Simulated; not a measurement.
# GaCo3N: magnetic states, part 2 of 3

This session on GaCo3N sets out to find which magnetic order is lowest.

DFT PBE, scalar-relativistic, plane waves, PAW for the base; runs at other levels say so in their headings and inputs. The steps go on from the part before. Steps at another level of theory say so in their titles or inputs.

### Step 3. Relaxing from the start: ferromagnetic

File input.yaml:

```yaml
crystal:
  lattice:
    - [3.7491484714, 0.0, 0.0]
    - [0.0, 3.7491484714, 0.0]
    - [0.0, 0.0, 3.7491484714]
  atoms:
    - { symbol: Ga, position: [0.0, 0.0, 0.0] }
    - { symbol: "N", position: [0.5, 0.5, 0.5] }
    - { symbol: Co, position: [0.5, 0.5, 0.0], spin: 2.0 }
    - { symbol: Co, position: [0.5, 0.0, 0.5], spin: 2.0 }
    - { symbol: Co, position: [0.0, 0.5, 0.5], spin: 2.0 }
basis:
  ecutwfc: 420
kpoints:
  mp_grid: { grid: [10, 10, 10] }
hamiltonian:
  xc: pbe
scf:
  occupations: { method: gaussian, width: 0.1 }
  lower_state_search: "off"
output:
  forces: true
  stress: true
  eigenvalues: true
  populations: true
magnetization:
  spin_polarized: true
relax:
  adjacent_minimum: "off"
  f_tol: 0.01
  max_steps: 60
  cell: { stress_tol: 0.05 }
```

Command:

```
$ dft run input.yaml --threads 1 --pin off --max-ram 2560MiB --backend cpu --events-out ev --progress --plain --runs-dir out
```

The log of the run:

```text
Warning: RAYON_NUM_THREADS=1 ignored (pool sized by the plan → 1); use --threads N
Engine: dft, x86_64-unknown-linux-gnu
Pseudopotentials: kind: paw
Pseudopotential: Ga, paw, valence charge 13, recommended cutoff 420 eV (normal), Ga.paw
Pseudopotential: N, paw, valence charge 5, recommended cutoff 420 eV (normal), N.paw
Pseudopotential: Co, paw, valence charge 17, recommended cutoff 420 eV (normal), Co.paw
Functional definition: PBE
  parameter kappa = 0.804
  parameter beta = 0.06672455060314922
  exchange = pbe_x(kappa = kappa, mu = beta*pi^2/3)
  correlation = pbe_c(beta = beta)
Crystal: 5 atoms, lattice volume = 52.698 Å³
Basis set: ecut = 420 eV, 1021 PW (Γ), exchange–correlation on 54×54×54 points (8 copies of the dense FFT grid, shifted against one another)
Bands: 45, of which v1, the nominal top of the filled ones, is band 35 counted from 1 (34 counted from 0)
Symmetry: 48 space group operations
Space group: Pm-3m (ITA 221), of the structure as read, at distance tolerance 3.7e-5 Å
Magnetic group: BNS 221.92 (UNI 1594), of the structure as read, at distance tolerance 3.7e-5 Å
k-points: 56 of 1000
Non-local potential: Ga, projectors of the file, l = 0: 2, l = 1: 2, l = 2: 3, l = 3: 1
Non-local potential: N, projectors of the file, l = 0: 2, l = 1: 2, l = 2: 1
Non-local potential: Co, projectors of the file, l = 0: 3, l = 1: 2, l = 2: 3, l = 3: 1
PAW form: soft (Blöchl's): semilocal exchange-correlation on the pseudo side does not see the compensation charge
PAW one-centre angular grid: Ga, 590 points (default); XC on 64 Gauss nodes
PAW one-centre angular grid: N, 110 points (default); XC on 64 Gauss nodes
PAW one-centre angular grid: Co, 590 points (default); XC on 64 Gauss nodes
Initial density: superposition of atomic densities (chi_scale 0.1, normalization cell, long waves kept (reshape's long-wave potential 0.02 eV rms))
Starting moments: Σ|m| = 6 μB on 3 of 5 sites
Initial wavefunctions: pseudopotential atomic-orbital guess
Functional: x = pbe(κ = 0.804, μ = 0.2195149727645171), c = pbe(β = 0.06672455060314922)
SCF iter   1: F=—  HF=-19547.217517 eV  |F-HF|=—  |Δ(HF+E_count)|=         —  Δρ=1.62e-1 (↑4.26e-2 ↓1.62e-1)  dr2=9.96e0  dr2_m=3.44e0  M=2.885 μB ∫|m|=3.260 μB  β_m=0.30  ethr=3.10e-3  ⟨swp⟩=5.8  Hψ=16404  notcnv=0  defer=44
preconditioner: auto → Kerker (q_TF=auto, 2.854 Å⁻¹)  [metal: Δε(μ)=0.012 eV  Ē_g=11.631 eV  σ=0.100 eV  W_gap=0.07  n_scr=18 (ndim 8)  ℏωp=34.3 eV  f_vac=0.000  D(μ)=2.81/eV (n_scr^D=26)]
spin=Collinear: Kerker preconditioning applied to the charge; magnetization (m = ρ↑ − ρ↓) channel mixes plain (no charge-response kernel on spin).
SCF iter   2: F=—  HF=-19546.047573 eV  |F-HF|=—  |Δ(HF+E_count)|=    1.17e0  Δρ=6.11e-2 (↑5.86e-2 ↓6.11e-2)  dr2=6.98e-1  dr2_m=1.40e0  M=3.057 μB ∫|m|=3.471 μB  β_m=0.30  ethr=3.10e-3  ⟨swp⟩=3.6  Hψ=10228  notcnv=0  defer=450
SCF iter   3: F=—  HF=-19546.054620 eV  |F-HF|=—  |Δ(HF+E_count)|=   7.05e-3  Δρ=4.53e-2 (↑4.30e-2 ↓4.53e-2)  dr2=3.78e-1  dr2_m=7.98e-1  M=3.008 μB ∫|m|=3.412 μB  β_m=0.30  ethr=1.01e-3  ⟨swp⟩=2.0  Hψ=6641  notcnv=0  defer=448
SCF iter   4: F=—  HF=-19546.029861 eV  |F-HF|=—  |Δ(HF+E_count)|=   2.48e-2  Δρ=3.36e-2 (↑3.36e-2 ↓2.47e-2)  dr2=4.57e-2  dr2_m=3.90e-1  M=3.030 μB ∫|m|=3.425 μB  β_m=0.30  ethr=5.47e-4  ⟨swp⟩=2.2  Hψ=7077  notcnv=0  defer=448
SCF iter   5: F=—  HF=-19546.080676 eV  |F-HF|=—  |Δ(HF+E_count)|=   5.08e-2  Δρ=2.38e-2 (↑2.38e-2 ↓2.30e-2)  dr2=7.85e-3  dr2_m=2.62e-1  M=2.956 μB ∫|m|=3.344 μB  β_m=0.30  ethr=6.63e-5  ⟨swp⟩=2.1  Hψ=9029  notcnv=0  defer=444
SCF iter   6: F=—  HF=-19546.109068 eV  |F-HF|=—  |Δ(HF+E_count)|=   2.84e-2  Δρ=1.90e-2 (↑1.90e-2 ↓1.77e-2)  dr2=2.30e-3  dr2_m=1.62e-1  M=2.923 μB ∫|m|=3.301 μB  β_m=0.30  ethr=1.14e-5  ⟨swp⟩=2.1  Hψ=7223  notcnv=0  defer=444
Mixer restart at iter 6: flushing history
spin-set hold released at iteration 6 (site moments contracting): the magnetisation degrees of freedom join the quasi-Newton model from the next iteration; the mixer history was flushed
SCF iter   7: F=—  HF=-19546.125619 eV  |F-HF|=—  |Δ(HF+E_count)|=   1.66e-2  Δρ=1.50e-2 (↑1.50e-2 ↓1.47e-2)  dr2=9.19e-4  dr2_m=1.07e-1  M=2.888 μB ∫|m|=3.257 μB  β_m=0.54  ethr=3.33e-6  ⟨swp⟩=2.1  Hψ=6472  notcnv=0  defer=444
SCF iter   8: F=—  HF=-19546.151838 eV  |F-HF|=—  |Δ(HF+E_count)|=   2.62e-2  Δρ=3.75e-3 (↑3.75e-3 ↓2.74e-3)  dr2=3.40e-4  dr2_m=5.04e-3  M=2.780 μB ∫|m|=3.106 μB  β_m=0.71  ethr=1.33e-6  ⟨swp⟩=2.5  Hψ=9314  notcnv=0  defer=444
SCF iter   9: F=—  HF=-19546.153144 eV  |F-HF|=—  |Δ(HF+E_count)|=   1.31e-3  Δρ=2.14e-3 (↑7.96e-4 ↓2.14e-3)  dr2=2.87e-3  dr2_m=2.67e-4  M=2.744 μB ∫|m|=3.050 μB  β_m=0.61  ethr=4.93e-7  ⟨swp⟩=2.4  Hψ=8695  notcnv=0  defer=444
SCF iter  10: F=—  HF=-19546.152730 eV  |F-HF|=—  |Δ(HF+E_count)|=   4.15e-4  Δρ=5.48e-4 (↑5.48e-4 ↓3.09e-4)  dr2=1.06e-4  dr2_m=2.88e-5  M=2.745 μB ∫|m|=3.048 μB  β_m=0.67  ethr=4.93e-7  ⟨swp⟩=2.0  Hψ=8502  notcnv=0  defer=444
SCF iter  11: F=—  HF=-19546.152789 eV  |F-HF|=—  |Δ(HF+E_count)|=   5.92e-5  Δρ=2.85e-4 (↑2.85e-4 ↓2.10e-4)  dr2=5.45e-5  dr2_m=3.99e-6  M=2.742 μB ∫|m|=3.041 μB  β_m=0.84  ethr=1.54e-7  ⟨swp⟩=2.0  Hψ=7133  notcnv=0  defer=444
SCF iter  12: F=—  HF=-19546.152639 eV  |F-HF|=—  |Δ(HF+E_count)|=   1.50e-4  Δρ=1.37e-4 (↑1.37e-4 ↓1.14e-4)  dr2=1.95e-5  dr2_m=6.39e-7  M=2.740 μB ∫|m|=3.038 μB  β_m=0.74  ethr=7.90e-8  ⟨swp⟩=2.4  Hψ=7330  notcnv=0  defer=444
SCF iter  13: F=—  HF=-19546.152633 eV  |F-HF|=—  |Δ(HF+E_count)|=   6.22e-6  Δρ=3.82e-5 (↑2.31e-5 ↓3.82e-5)  dr2=5.01e-7  dr2_m=1.77e-7  M=2.739 μB ∫|m|=3.036 μB  β_m=0.87  ethr=2.82e-8  ⟨swp⟩=2.0  Hψ=6894  notcnv=0  defer=444
SCF iter  14: F=—  HF=-19546.152633 eV  |F-HF|=—  |Δ(HF+E_count)|=   5.36e-7  Δρ=2.38e-5 (↑1.48e-5 ↓2.38e-5)  dr2=3.33e-7  dr2_m=4.60e-8  M=2.739 μB ∫|m|=3.036 μB  β_m=0.93  ethr=7.26e-10  ⟨swp⟩=2.0  Hψ=8477  notcnv=0  defer=444
iter 15 did not close the SCF: its close was put off until two iterations running show no level that it waits for move by more than its bar (scf_convergence_deferred on its scf_iter line)
SCF iter  15: F=-19546.152633 eV  HF=-19546.152633 eV  |F-HF|=5.61e-9  |Δ(HF+E_count)|=   5.80e-9  Δρ=4.57e-6 (↑4.57e-6 ↓1.99e-6)  dr2=1.01e-8  dr2_m=1.96e-9  M=2.739 μB ∫|m|=3.036 μB  β_m=0.89  ethr=1.45e-10  ⟨swp⟩=8.6  Hψ=22312  notcnv=0
iter 16 did not close the SCF: its close was put off until two iterations running show no level that it waits for move by more than its bar (scf_convergence_deferred on its scf_iter line)
SCF iter  16: F=-19546.152633 eV  HF=-19546.152633 eV  |F-HF|=1.72e-9  |Δ(HF+E_count)|=  2.84e-10  Δρ=2.68e-6 (↑6.72e-7 ↓2.68e-6)  dr2=3.50e-9  dr2_m=5.60e-10  M=2.739 μB ∫|m|=3.036 μB  β_m=0.89  ethr=1.46e-11  ⟨swp⟩=1.8  Hψ=13905  notcnv=0
SCF iter  17: F=-19546.152633 eV  HF=-19546.152633 eV  |F-HF|=2.18e-11  |Δ(HF+E_count)|=  1.46e-11  Δρ=3.04e-7 (↑1.19e-7 ↓3.04e-7)  dr2=2.78e-11  dr2_m=1.63e-11  M=2.739 μB ∫|m|=3.036 μB  ethr=5.07e-12  ⟨swp⟩=1.1  Hψ=11286  notcnv=0
SCF 1 converged in 17 iterations: F = -19546.152633 eV  dr2 = 2.78e-11
relax step   1: F+E_penalty+E_count = -19546.15263307 eV  Δ(F+E_penalty+E_count) = +0.000e0 eV  max|allowed force component| = 9.288e-29 eV/Å  Δτ_max = 0.0000 Å  P = -0.000 GPa  Ω = 52.698 Å³  (17 SCF iters, dr2 threshold 1.00e-7 eV, accepted)
Initial density: handed on by an earlier stage of this run
Starting moments: Σ|m| = 6 μB on 3 of 5 sites; this step starts from the density that it was given
Initial wavefunctions: pseudopotential atomic-orbital guess (no wavefunctions were taken with the density)
iter 1 solved again at ethr=4.78e-8 eV; its pass at ethr=3.10e-3 eV (dr2=3.30e-5 eV) is discarded
SCF iter   1: F=—  HF=-19546.152627 eV  |F-HF|=—  |Δ(HF+E_count)|=         —  Δρ=8.45e-7 (↑8.45e-7 ↓7.90e-7)  dr2=9.59e-10  dr2_m=3.54e-11  M=2.739 μB ∫|m|=3.036 μB  β_m=0.30  ethr=4.78e-8  ⟨swp⟩=3.7  Hψ=31887  notcnv=0
eigensolver tolerance schedule: the retry pair's looser diagonalisation over-reported the residual by 34409.53 of it (diagonalisation noise at 1.13 of the residual, at the tolerance the schedule requests for it); recorded, not acted on — ethr = c·dr2/N_el stays at c = 1.0e-1
preconditioner: auto → Kerker (q_TF=auto, 2.854 Å⁻¹)  [metal: Δε(μ)=0.043 eV  Ē_g=11.658 eV  σ=0.100 eV  W_gap=0.23  n_scr=18 (ndim 8)  ℏωp=34.3 eV  f_vac=0.000  D(μ)=2.48/eV (n_scr^D=26)]
spin=Collinear: Kerker preconditioning applied to the charge; magnetization (m = ρ↑ − ρ↓) channel mixes plain (no charge-response kernel on spin).
SCF iter   2: F=—  HF=-19546.152633 eV  |F-HF|=—  |Δ(HF+E_count)|=   5.78e-6  Δρ=6.68e-7 (↑3.26e-7 ↓6.68e-7)  dr2=4.20e-10  dr2_m=2.05e-11  M=2.739 μB ∫|m|=3.036 μB  β_m=0.25  ethr=1.39e-12  ⟨swp⟩=3.2  Hψ=12387  notcnv=0
SCF iter   3: F=—  HF=-19546.152633 eV  |F-HF|=—  |Δ(HF+E_count)|=  5.09e-11  Δρ=3.70e-7 (↑1.66e-7 ↓3.70e-7)  dr2=1.24e-10  dr2_m=1.04e-11  M=2.739 μB ∫|m|=3.036 μB  β_m=0.48  ethr=1.00e-12  ⟨swp⟩=1.0  Hψ=5040  notcnv=0
SCF iter   4: F=-19546.152633 eV  HF=-19546.152633 eV  |F-HF|=1.09e-11  |Δ(HF+E_count)|=  1.82e-11  Δρ=1.43e-7 (↑4.97e-8 ↓1.43e-7)  dr2=1.37e-11  dr2_m=2.43e-12  M=2.739 μB ∫|m|=3.036 μB  ethr=1.00e-12  ⟨swp⟩=4.6  Hψ=14688  notcnv=0
SCF 2 converged in 4 iterations: F = -19546.152633 eV  dr2 = 1.37e-11
relax step   2: F+E_penalty+E_count = -19546.15263307 eV  Δ(F+E_penalty+E_count) = -1.455e-11 eV  max|allowed force component| = 5.848e-29 eV/Å  Δτ_max = 0.0000 Å  P = -0.000 GPa  Ω = 52.698 Å³  stress off target by 5.92e-5 GPa  SCF on the basis re-selected at this cell (its energy is not comparable with the rows above)  (4 SCF iters)
basis re-selected at this cell: Δ(F+E_penalty+E_count) = -1.455e-11 eV, ΔP = +0.000 GPa vs the last step (what re-selecting the basis moved, of the pressure what is left beyond the Pulay correction that the steps carried, after the strain that the cell walked since its last selection, with what the two solves' SCF thresholds leave and, on support functions, any second-order correction that the steps lacked; it is no measure of the basis error at this ecutwfc). This SCF's stress stands 5.92e-5 GPa from its target on what of the cell is left free (relax.cell.stress_tol is 5.00e-2 GPa) and its largest allowed force component is 5.85e-29 eV/Å (relax.f_tol is 1.00e-2 eV/Å): within both
SCF converged after 4 iterations
Magnetization: 2.7386 μB (35.8693 up, 33.1307 down)
Absolute magnetization: 3.0351 μB (∫|ρ↑−ρ↓|, with the PAW one-centre terms)
Spin contamination: 0.0365 ħ² per cell (⟨S²⟩ above its minimum at these occupations)
Per-site moments (μB) at R_I (Å): [(-0.03335764960059105, 1.093557426968374), (0.10514759673736164, 0.77326187222625), (0.8650916839976204, 0.77326187222625), (0.8650916839976197, 0.77326187222625), (0.8650916839976194, 0.77326187222625)]
Free energy (F): -19546.152633 eV
Harris-Foulkes:  -19546.152633 eV  (|F-HF|=1.09e-11)
Internal energy: -19546.140242 eV  (E = F + TS)
E sigma→0 (E₀):  -19546.146437 eV
Entropy (-TS):   -0.012391 eV (-2.478 meV/atom)
Fermi energy:    17.021930 eV
--- Per-component energies (eV) ---
  E_band       = -741.795014
  E_kinetic    = 1609.100095
  E_local      = -10920.566552  (includes V_loc(G=0)·N_el)
  E_nonlocal   = 1848.928919
  E_hartree    = 4690.168838
  E_xc         = -604.998469
  E_vxc        = -748.755556  (∫ρ·V_xc dr)
  E_paw        = -6670.403907  (= ΣΔE_a)
  E_vpaw       = -1910.839704  (= ΣTr[D̂ρ^β])
  E_aug_tail   = -0.000054  (compensation charges beyond the density's cutoff)
  E_ewald      = -9498.369112
  E_smearing   = -0.012391  (= −TS)
  E_closure    = -0.000000  (closes the sum)
  Σ components = -19546.152633   (vs F -19546.152633, Δ=0.00e0)
--- Forces (eV/Å), atoms counted from 1 ---
  atom   1  Ga     0.00000000     0.00000000     0.00000000
  atom   2  N     -0.00000000    -0.00000000    -0.00000000
  atom   3  Co     0.00000000    -0.00000000     0.00000000
  atom   4  Co     0.00000000     0.00000000     0.00000000
  atom   5  Co    -0.00000000    -0.00000000     0.00000000
  max |Σ_I F_I| component: 1.31e-28 eV/Å
--- Stress (GPa, compression-positive) ---
       -0.000059       0.000000       0.000000
        0.000000      -0.000059       0.000000
        0.000000       0.000000      -0.000059
  P = ⅓ Tr σ = -0.0001 GPa (-0.001 kbar)
--- Band table (eV; the first three rows and the last of 112) ---
  k-point 0 ↑: bands = ["-78.6394", "-78.6135", "-78.6135", "-42.4451", "-42.4451", "-42.4451", "-41.6819", "-41.6819", "-41.6819", "-41.6692", "-41.6692", "-41.6692", "-1.0221", "1.9616", "1.9616", "1.9922", "1.9922", "1.9922", "7.6462", "11.3644", "11.3644", "11.3644", "13.0450", "13.0450", "13.0450", "13.5483", "13.5483", "15.3453", "15.3453", "15.6070", "15.6070", "15.6070", "16.0622", "16.0622", "16.0622", "16.4101", "18.3112", "19.0831", "19.0831", "19.0831", "22.7976", "22.7976", "25.2639", "28.8094", "28.8094"]
  k-point 1 ↑: bands = ["-78.6389", "-78.6141", "-78.6135", "-42.4448", "-42.4448", "-42.4448", "-41.6825", "-41.6817", "-41.6817", "-41.6696", "-41.6696", "-41.6693", "-0.9746", "1.9628", "1.9668", "1.9920", "1.9920", "1.9926", "7.6935", "11.0848", "11.2932", "11.2932", "13.0593", "13.1129", "13.1129", "13.5046", "13.6126", "15.3456", "15.3702", "15.5589", "15.5589", "15.5878", "16.0623", "16.0670", "16.0670", "16.3685", "18.2185", "18.9627", "19.2489", "19.2489", "22.8277", "23.2429", "25.6423", "28.2638", "28.2763"]
  k-point 2 ↑: bands = ["-78.6373", "-78.6157", "-78.6135", "-42.4442", "-42.4442", "-42.4439", "-41.6840", "-41.6811", "-41.6811", "-41.6708", "-41.6708", "-41.6695", "-0.8455", "1.9661", "1.9803", "1.9914", "1.9914", "1.9938", "7.7933", "10.5377", "11.1318", "11.1318", "13.0976", "13.2557", "13.2557", "13.2644", "13.7958", "15.2729", "15.3447", "15.4605", "15.4605", "15.5366", "16.0625", "16.0837", "16.0837", "16.2466", "18.1394", "18.8462", "19.6848", "19.6848", "22.9222", "24.1197", "26.8071", "27.1517", "27.2261"]
  k-point 55 ↓: bands = ["-77.5264", "-77.5264", "-77.5264", "-41.4312", "-41.2460", "-41.2460", "-40.6955", "-40.6955", "-40.6955", "-40.5925", "-40.5925", "-40.5925", "0.8428", "1.9426", "1.9426", "1.9426", "2.0350", "2.0350", "8.6890", "8.6890", "8.6890", "10.3198", "14.2312", "14.2312", "14.2312", "14.9633", "14.9633", "14.9633", "15.5451", "15.5451", "15.5451", "16.5280", "16.5280", "17.3763", "17.3763", "17.3763", "18.6353", "18.9262", "18.9262", "18.9262", "25.4260", "25.4260", "25.4260", "27.1781", "32.6908"]
--- Relaxed structure (1 steps of the walk, 1 accepted, 1 SCFs on fresh bases) ---
  F+E_penalty+E_count = -19546.15263307 eV   max|allowed force component| = 5.848e-29 eV/Å   (the final SCF, on the basis selected at the relaxed cell)
  cell:  # Å, volume = 52.6985 Å³
    - [3.7491484714, 0.0, 0.0]
    - [0.0, 3.7491484714, 0.0]
    - [0.0, 0.0, 3.7491484714]
  atoms:
    - { symbol: Ga, position: [0.0, 0.0, 0.0] }
    - { symbol: N, position: [0.5, 0.5, 0.5] }
    - { symbol: Co, position: [0.5, 0.5, 0.0] }
    - { symbol: Co, position: [0.5, 0.0, 0.5] }
    - { symbol: Co, position: [0.0, 0.5, 0.5] }
--- Löwdin populations: 5 sites ---
  site symbol       q [e]    m [muB]
     0     Ga     13.7479    -0.0623
     1      N      5.7529     0.1576
     2     Co     16.3733     0.8993
     3     Co     16.3733     0.8993
     4     Co     16.3733     0.8993
  spilling = 0.005498 (of n_electrons = 69.000000)
```

It took 93 s on 1 thread of Intel Xeon at 2.50GHz (Skylake/Cascade Lake), shared host; peak memory 0.52 GiB.

Relaxation path:

```
step  E - E(step 1) (eV/cell)  largest force component (eV/Å)  pressure (GPa)  volume (Å³)
   1                   0.0000                          0.0000            0.00        52.70
   2                   0.0000                          0.0000            0.00        52.70
```

Step 1 is the start. Step 2 repeats the geometry before it on a plane-wave basis chosen anew for that cell, so its energy need not be comparable with the rows above.

|  | before | after | change |
| --- | --- | --- | --- |
| a (Å) | 3.749 | 3.749 | 0.0 % |
| b (Å) | 3.749 | 3.749 | 0.0 % |
| c (Å) | 3.749 | 3.749 | 0.0 % |
| volume (Å³/atom) | 10.54 | 10.54 | 0.0 % |
| shortest distance (Å) | 1.875 | 1.875 | 0.0 % |
| space group (0.01 Å) | Pm-3m | Pm-3m | same |

The run keeps the 48 symmetry operations of the start, so it could not have lowered the symmetry.

This run gives -3909.2293 eV/atom at zero smearing, volume 10.54 Å³/atom and no gap on the mesh. Site moments in spheres: N +0.11, Co +0.87 (×3) μB; cell moment 2.74 μB.

(Continued in part 3 of 3.)
